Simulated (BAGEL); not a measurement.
# Si4H10 (SMILES [SiH3][SiH]([SiH3])[SiH3]) at HF/3-21G (density fitting with cc-pvqz-jkfit)

What is the vertical ionisation energy of Si4H10 at HF/3-21G (density fitting with cc-pvqz-jkfit)? 

The calculation is run with BAGEL 1.2.2.

2 further runs of the same task are left out: 2 set aside as unsound or not needed.

## Step 1: The molecule

Si4H10 has 14 atoms, charge 0, and is taken as a singlet. SMILES: `[SiH3][SiH]([SiH3])[SiH3]`. The coordinates come from a PBE0-D4/def2-TZVP relaxation.

Bond lengths: Si1–Si2 2.337 Å, Si2–Si3 2.337 Å, Si2–Si4 2.337 Å, Si1–H5 1.488 Å, Si1–H6 1.488 Å, Si1–H7 1.488 Å, Si2–H8 1.492 Å, Si3–H9 1.488 Å, Si3–H10 1.488 Å, Si3–H11 1.488 Å, Si4–H12 1.488 Å, Si4–H13 1.488 Å, Si4–H14 1.488 Å. Some angles: Si1–Si2–Si3 109.6°, Si1–Si2–Si4 109.6°, Si3–Si2–Si4 109.6°, Si1–Si2–H8 109.3°, Si3–Si2–H8 109.3°, Si4–Si2–H8 109.3°, Si2–Si1–H5 110.8°, Si2–Si1–H6 110.8°, Si2–Si1–H7 109.2°, Si2–Si3–H9 109.2°.

## Step 2: The energy at HF/3-21G (density fitting with cc-pvqz-jkfit)

The input, hf.json:

```json
{ "bagel" : [

{
  "title" : "molecule",
  "basis" : "3-21g",
  "df_basis" : "cc-pvqz-jkfit",
  "angstrom" : true,
  "geometry" : [
    { "atom" : "Si", "xyz" : [   -1.586600,    0.449770,   -1.468220 ] },
    { "atom" : "Si", "xyz" : [   -0.437700,   -0.033320,    0.509060 ] },
    { "atom" : "Si", "xyz" : [    1.124000,    1.651140,    0.941090 ] },
    { "atom" : "Si", "xyz" : [    0.660040,   -2.085920,    0.297480 ] },
    { "atom" : "H", "xyz" : [   -2.588800,   -0.607930,   -1.768740 ] },
    { "atom" : "H", "xyz" : [   -2.287510,    1.758070,   -1.365710 ] },
    { "atom" : "H", "xyz" : [   -0.615640,    0.517850,   -2.593590 ] },
    { "atom" : "H", "xyz" : [   -1.409520,   -0.107160,    1.639330 ] },
    { "atom" : "H", "xyz" : [    2.091010,    1.722300,   -0.187470 ] },
    { "atom" : "H", "xyz" : [    1.875310,    1.366450,    2.193260 ] },
    { "atom" : "H", "xyz" : [    0.452630,    2.971990,    1.075490 ] },
    { "atom" : "H", "xyz" : [    1.404530,   -2.417500,    1.542160 ] },
    { "atom" : "H", "xyz" : [    1.628750,   -2.008150,   -0.829180 ] },
    { "atom" : "H", "xyz" : [   -0.310500,   -3.177580,    0.015050 ] }
  ]
},
{ "title" : "hf" },
{ "title" : "print", "file" : "orbitals.molden", "orbitals" : true }

]}
```

Launch:

```console
$ BAGEL_NUM_THREADS=1 BAGEL hf.json > hf.out
```

The log of the run:

```text
* using 1 threads per process

  ===============================================================
  ===============================================================

  *** Geometry ***

  { "atom" : "Si", "xyz" : [     -2.998239,      0.849942,     -2.774534 ] },
  { "atom" : "Si", "xyz" : [     -0.827133,     -0.062966,      0.961984 ] },
  { "atom" : "Si", "xyz" : [      2.124052,      3.120202,      1.778402 ] },
  { "atom" : "Si", "xyz" : [      1.247295,     -3.941818,      0.562156 ] },
  { "atom" : "H", "xyz" : [     -4.892123,     -1.148821,     -3.342434 ] },
  { "atom" : "H", "xyz" : [     -4.322767,      3.322271,     -2.580818 ] },
  { "atom" : "H", "xyz" : [     -1.163391,      0.978595,     -4.901175 ] },
  { "atom" : "H", "xyz" : [     -2.663607,     -0.202503,      3.097885 ] },
  { "atom" : "H", "xyz" : [      3.951436,      3.254675,     -0.354267 ] },
  { "atom" : "H", "xyz" : [      3.543822,      2.582216,      4.144661 ] },
  { "atom" : "H", "xyz" : [      0.855347,      5.616247,      2.032382 ] },
  { "atom" : "H", "xyz" : [      2.654177,     -4.568413,      2.914260 ] },
  { "atom" : "H", "xyz" : [      3.077891,     -3.794854,     -1.566923 ] },
  { "atom" : "H", "xyz" : [     -0.586760,     -6.004756,      0.028440 ] },

  Number of auxiliary basis functions:     1102

  Since a DF basis is specified, we compute 2- and 3-index integrals:
    o Being stored without compression. Storage requirement is 0.046 GB

  Number of basis functions:       72
  Number of electrons      :       66

    * METHOD: MOLECULE                             1.83

  *** RHF ***

  === Nuclear Repulsion ===
   328.8362976674

      * DIIS with orbital gradients will be used.

  === RHF iteration (3-21g) ===
      0      -1155.31429744          0.00640418           0.30
      1      -1155.35787103          0.00173437           0.28
      2      -1155.36062825          0.00033413           0.28
      3      -1155.36077534          0.00003830           0.28
      4      -1155.36077797          0.00000721           0.28
      5      -1155.36077808          0.00000159           0.29
      6      -1155.36077808          0.00000037           0.32
      7      -1155.36077808          0.00000005           0.34
      8      -1155.36077808          0.00000001           0.34
      9      -1155.36077808          0.00000000           0.34
    * SCF iteration converged.

    * Permanent dipole moment:
           (    0.022872,     0.001771,    -0.026604) a.u.

    * METHOD: HF                                   3.64

    * METHOD: PRINT                                0.01

  ===============================================================
```

Wall time 7.8 s (1 thread of Intel Xeon 6975P-C (Granite Rapids), shared host); peak memory 0.23 GiB.

## Step 3: The doublet cation at the same level

The input, hf.json:

```json
{ "bagel": [

{
  "title": "molecule",
  "basis": "3-21g",
  "df_basis": "cc-pvqz-jkfit",
  "angstrom": true,
  "geometry": [
    { "atom": "Si", "xyz": [   -1.586600,    0.449770,   -1.468220 ] },
    { "atom": "Si", "xyz": [   -0.437700,   -0.033320,    0.509060 ] },
    { "atom": "Si", "xyz": [    1.124000,    1.651140,    0.941090 ] },
    { "atom": "Si", "xyz": [    0.660040,   -2.085920,    0.297480 ] },
    { "atom": "H", "xyz": [   -2.588800,   -0.607930,   -1.768740 ] },
    { "atom": "H", "xyz": [   -2.287510,    1.758070,   -1.365710 ] },
    { "atom": "H", "xyz": [   -0.615640,    0.517850,   -2.593590 ] },
    { "atom": "H", "xyz": [   -1.409520,   -0.107160,    1.639330 ] },
    { "atom": "H", "xyz": [    2.091010,    1.722300,   -0.187470 ] },
    { "atom": "H", "xyz": [    1.875310,    1.366450,    2.193260 ] },
    { "atom": "H", "xyz": [    0.452630,    2.971990,    1.075490 ] },
    { "atom": "H", "xyz": [    1.404530,   -2.417500,    1.542160 ] },
    { "atom": "H", "xyz": [    1.628750,   -2.008150,   -0.829180 ] },
    { "atom": "H", "xyz": [   -0.310500,   -3.177580,    0.015050 ] }
  ]
},
{ "title": "uhf", "charge": 1, "nopen": 1 },
{ "title": "print", "file": "orbitals.molden", "orbitals": true }

]}
```

Launch:

```console
$ BAGEL_NUM_THREADS=1 BAGEL hf.json > hf.out
```

The log of the run:

```text
* using 1 threads per process

  ===============================================================
  ===============================================================

  *** Geometry ***

  { "atom" : "Si", "xyz" : [     -2.998239,      0.849942,     -2.774534 ] },
  { "atom" : "Si", "xyz" : [     -0.827133,     -0.062966,      0.961984 ] },
  { "atom" : "Si", "xyz" : [      2.124052,      3.120202,      1.778402 ] },
  { "atom" : "Si", "xyz" : [      1.247295,     -3.941818,      0.562156 ] },
  { "atom" : "H", "xyz" : [     -4.892123,     -1.148821,     -3.342434 ] },
  { "atom" : "H", "xyz" : [     -4.322767,      3.322271,     -2.580818 ] },
[... 6 lines of this table left out ...]
  { "atom" : "H", "xyz" : [      3.077891,     -3.794854,     -1.566923 ] },
  { "atom" : "H", "xyz" : [     -0.586760,     -6.004756,      0.028440 ] },

  Number of auxiliary basis functions:     1102

  Since a DF basis is specified, we compute 2- and 3-index integrals:
    o Being stored without compression. Storage requirement is 0.046 GB

  Number of basis functions:       72
  Number of electrons      :       66

    * METHOD: MOLECULE                             2.59

  *** Open-shell HF ***

  === Nuclear Repulsion ===
   328.8362976674

      * DIIS with orbital gradients will be used.

  === UHF iteration (3-21g) ===
      0      -1154.91241478          0.01669151           0.65
      1      -1155.00047752          0.00572334           0.64
      2      -1155.00780261          0.00148114           0.60
      3      -1155.00873671          0.00063515           0.60
      4      -1155.00898260          0.00022528           0.53
      5      -1155.00904134          0.00010120           0.44
[... 39 lines of this table left out ...]
     45      -1155.00908702          0.00000001           0.64
     46      -1155.00908702          0.00000001           0.55
    * SCF iteration converged.

    * S^2 (UHF) is 0.7612

    * Permanent dipole moment:
           (    0.639094,    -0.135141,     0.338290) a.u.

    * METHOD: UHF                                 29.22

    * METHOD: PRINT                                0.01

  ===============================================================
```

It took 34 s on 1 thread of Intel Xeon 6975P-C (Granite Rapids), shared host; peak memory 0.23 GiB.

## Step 4: Summary of results

Level: HF/3-21G (density fitting with cc-pvqz-jkfit).

```
                                          quantity           value
                      singlet Si4H10: total energy  -1155.36078 Eh
                     singlet Si4H10: dipole moment          0.09 D
                       singlet Si4H10: HOMO energy       -10.50 eV
                       singlet Si4H10: LUMO energy         3.14 eV
                     singlet Si4H10: HOMO–LUMO gap        13.63 eV
                      doublet cation: total energy  -1155.00909 Eh
                              doublet cation: ⟨S²⟩           0.761
vertical ionisation energy (to the doublet cation)        9.570 eV
```

The vertical ionisation energy comes to 9.57 eV (923 kJ/mol). −ε(HOMO) before ionisation, 10.50 eV, is 0.93 eV above this ionisation energy.
